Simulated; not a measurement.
**Alloy of GaAs and BAs (4 of 32 Ga sites exchanged), 64 atoms**

Wanted: the relaxed alloy cell and its gap (PBEsol).

Method: density functional theory, PAW datasets, plane waves.

## Step 1: The system as built

64 atoms (28 Ga, 4 B, 32 As); a = 11.106 Å, b = 11.106 Å, c = 11.106 Å, α = 90.00°, β = 90.00°, γ = 90.00°. All atoms were shaken off their sites by about 0.02 Å along each axis; atoms next to an added one may be pushed further to make room.

Steps to follow: (2) PBEsol cell relaxation at the single k point (¼, ¼, ¼), on 1 × NVIDIA GB200 with 8 threads of Arm Neoverse-V2.

## Step 2: Relaxing cell and atoms with PBEsol

File in.yaml:

```yaml
crystal:
  lattice:
    - [11.105892, 0.000000, 0.000000]
    - [0.000000, 11.105892, 0.000000]
    - [0.000000, 0.000000, 11.105892]
  atoms:
    - { symbol: Ga, position: [0.002076, 0.001877, 0.999370] }
    - { symbol: Ga, position: [0.997163, 0.999814, 0.500547] }
    - { symbol: Ga, position: [0.002611, 0.500477, 0.998957] }
    - { symbol: Ga, position: [0.000555, 0.501923, 0.500155] }
    - { symbol: Ga, position: [0.499364, 0.001054, 0.001690] }
    - { symbol: Ga, position: [0.497696, 0.998962, 0.499115] }
    - { symbol: Ga, position: [0.501390, 0.501016, 0.002771] }
    - { symbol: Ga, position: [0.248617, 0.251877, 0.000131] }
    - { symbol: Ga, position: [0.250343, 0.250584, 0.502062] }
    - { symbol: Ga, position: [0.249570, 0.750235, 0.499001] }
    - { symbol: Ga, position: [0.747917, 0.250358, 0.998021] }
    - { symbol: Ga, position: [0.750624, 0.748615, 0.000547] }
    - { symbol: Ga, position: [0.749455, 0.749775, 0.498925] }
    - { symbol: Ga, position: [0.249290, 0.001123, 0.248644] }
    - { symbol: Ga, position: [0.247779, 0.499881, 0.250629] }
    - { symbol: Ga, position: [0.246608, 0.498449, 0.750150] }
    - { symbol: Ga, position: [0.751189, 0.001240, 0.254676] }
    - { symbol: Ga, position: [0.750601, 0.999245, 0.748889] }
    - { symbol: Ga, position: [0.750871, 0.499674, 0.248246] }
    - { symbol: Ga, position: [0.752002, 0.501665, 0.750033] }
    - { symbol: Ga, position: [0.998402, 0.248497, 0.249436] }
    - { symbol: Ga, position: [0.000457, 0.248913, 0.749463] }
    - { symbol: Ga, position: [0.002394, 0.750688, 0.247529] }
    - { symbol: Ga, position: [0.001056, 0.749314, 0.753486] }
    - { symbol: Ga, position: [0.501020, 0.248644, 0.250998] }
    - { symbol: Ga, position: [0.500342, 0.248584, 0.749432] }
    - { symbol: Ga, position: [0.500725, 0.750276, 0.250493] }
    - { symbol: Ga, position: [0.502117, 0.749989, 0.751360] }
    - { symbol: B, position: [0.499180, 0.498832, 0.502210] }
    - { symbol: B, position: [0.246400, 0.749494, 0.001730] }
    - { symbol: B, position: [0.752170, 0.248716, 0.502650] }
    - { symbol: B, position: [0.252398, 0.999002, 0.748098] }
    - { symbol: As, position: [0.122757, 0.122809, 0.124129] }
    - { symbol: As, position: [0.124195, 0.124501, 0.627103] }
    - { symbol: As, position: [0.128323, 0.627256, 0.125327] }
    - { symbol: As, position: [0.124728, 0.626244, 0.627278] }
    - { symbol: As, position: [0.624402, 0.124084, 0.127359] }
    - { symbol: As, position: [0.620036, 0.124824, 0.622361] }
    - { symbol: As, position: [0.626778, 0.624882, 0.124182] }
    - { symbol: As, position: [0.624772, 0.624910, 0.625437] }
    - { symbol: As, position: [0.376650, 0.375513, 0.125059] }
    - { symbol: As, position: [0.375250, 0.374728, 0.627557] }
    - { symbol: As, position: [0.375596, 0.876525, 0.125750] }
    - { symbol: As, position: [0.377067, 0.875265, 0.626654] }
    - { symbol: As, position: [0.876949, 0.377805, 0.124973] }
    - { symbol: As, position: [0.873640, 0.375566, 0.624857] }
    - { symbol: As, position: [0.878588, 0.872254, 0.125216] }
    - { symbol: As, position: [0.876236, 0.874744, 0.625680] }
    - { symbol: As, position: [0.375975, 0.124772, 0.375063] }
    - { symbol: As, position: [0.375141, 0.126377, 0.875323] }
    - { symbol: As, position: [0.377181, 0.623556, 0.373553] }
    - { symbol: As, position: [0.373676, 0.625637, 0.874796] }
    - { symbol: As, position: [0.876138, 0.128387, 0.374907] }
    - { symbol: As, position: [0.873970, 0.123436, 0.878507] }
    - { symbol: As, position: [0.873938, 0.622675, 0.377859] }
    - { symbol: As, position: [0.874063, 0.625367, 0.872524] }
    - { symbol: As, position: [0.124368, 0.377911, 0.377118] }
    - { symbol: As, position: [0.126051, 0.377604, 0.875657] }
    - { symbol: As, position: [0.127042, 0.872484, 0.374779] }
    - { symbol: As, position: [0.125052, 0.878224, 0.873409] }
    - { symbol: As, position: [0.625135, 0.373334, 0.376528] }
    - { symbol: As, position: [0.624163, 0.375792, 0.877828] }
    - { symbol: As, position: [0.622697, 0.876148, 0.374811] }
    - { symbol: As, position: [0.625622, 0.875248, 0.871477] }
  symmetry: { detect: false }
kpoints:
  mp_grid: { grid: [1, 1, 1], shift: [0.25, 0.25, 0.25] }
hamiltonian:
  xc: pbesol
scf:
  occupations: { method: fermi_dirac, width: 0.01 }
relax:
  f_tol: 0.03
  max_steps: 80
  escape_saddle: false
  adjacent_minimum: "off"
  cell: { fix: [shape] }
output:
  forces: true
  eigenvalues: true
  populations: true
```

The run is started by

```sh
$ dft run in.yaml --threads 8 --pin off --max-ram 118750MiB --runs-dir r --events-out ev --progress --plain --backend cuda --devices 0, --max-vram 170GiB
```

From the report of the run (the log itself wasn't saved):

```
                           item             value
                    plane waves             26745
                       k points                 1
                          bands               514
                      electrons               856
SCF iterations of the last step                 5
               free energy (eV)      -259451.9330
        E at zero smearing (eV)      -259451.9330
              Fermi energy (eV)             8.846
           largest force (eV/Å)  0.005 on atom 25
                 pressure (GPa)              0.00
```

It took 8.3 s on 1 × NVIDIA GB200 with 8 threads of Arm Neoverse-V2, shared host; peak host memory 2 GiB.

Step by step (solves on a freshly chosen basis count as rows, and their energies jump a little):

```
accepted step  energy change (eV)  largest force component (eV/Å)  SCF cycles  pressure (GPa)
            1               0.000                           2.573           9            1.00
            2              -4.236                           0.885           7            0.19
            3              -5.342                           0.323           7           -0.57
            4              -5.418                           0.116           6           -0.05
            5              -5.421                           0.063           6           -0.01
            6              -5.423                           0.004           6            0.00
            7              -5.421                           0.004           5            0.00
```

Largest shifts, less the median shift:

```
atom  shift (Å)      dx      dy      dz
As53      0.325  -0.187   0.165   0.208
As34      0.318   0.201  -0.165   0.183
As51      0.318   0.176  -0.155   0.214
As43      0.300  -0.156  -0.207  -0.151
As60      0.298   0.295  -0.022   0.036
As35      0.296   0.164   0.177  -0.172
As50      0.292  -0.133  -0.166  -0.199
As38      0.288   0.208   0.172  -0.101
```

|  | before | after | change |
| --- | --- | --- | --- |
| a (Å) | 11.106 | 11.089 | -0.15 % |
| b (Å) | 11.106 | 11.089 | -0.15 % |
| c (Å) | 11.106 | 11.089 | -0.15 % |
| volume (Å³/atom) | 21.403 | 21.306 | -0.45 % |

Bonds in the relaxed cell, counted within a distance cut:

```
 pair  count  mean (Å)  spread (Å)  least   most
 As–B     16     2.143       0.027  2.114  2.179
As–Ga    112     2.443       0.027  2.400  2.514
```

At the single k point (¼, ¼, ¼) the filled levels end at 8.234 eV and the empty ones begin at 9.456 eV, a spacing of 1.22 eV. This point lies off Γ, so the spacing can exceed the gap by much.

## Step 3: Results

```
             level         time  top filled to lowest empty (eV)
PBEsol, relaxation  8.3 s (GPU)                             1.22
```

```
     quantity                                                                         value
   relaxation                                              7 recorded steps, 5.42 eV gained
largest shift                                                                 0.32 Å (As53)
 relaxed cell  a = 11.089 Å, b = 11.089 Å, c = 11.089 Å, α = 90.00°, β = 90.00°, γ = 90.00°
   mean bonds                                                     As–B 2.143, As–Ga 2.443 Å
```

**What this shows.** Relaxation gains 5.42 eV, with shifts up to 0.32 Å (As53), while the volume changes by -0.5 %. The mean lengths of the listed bonds run from As–B 2.14 Å to As–Ga 2.44 Å. No spin–orbit coupling is included; with elements this heavy it would shift the edges. With one k point the spacing samples only the states that fold onto it, so it can exceed the gap over the zone.
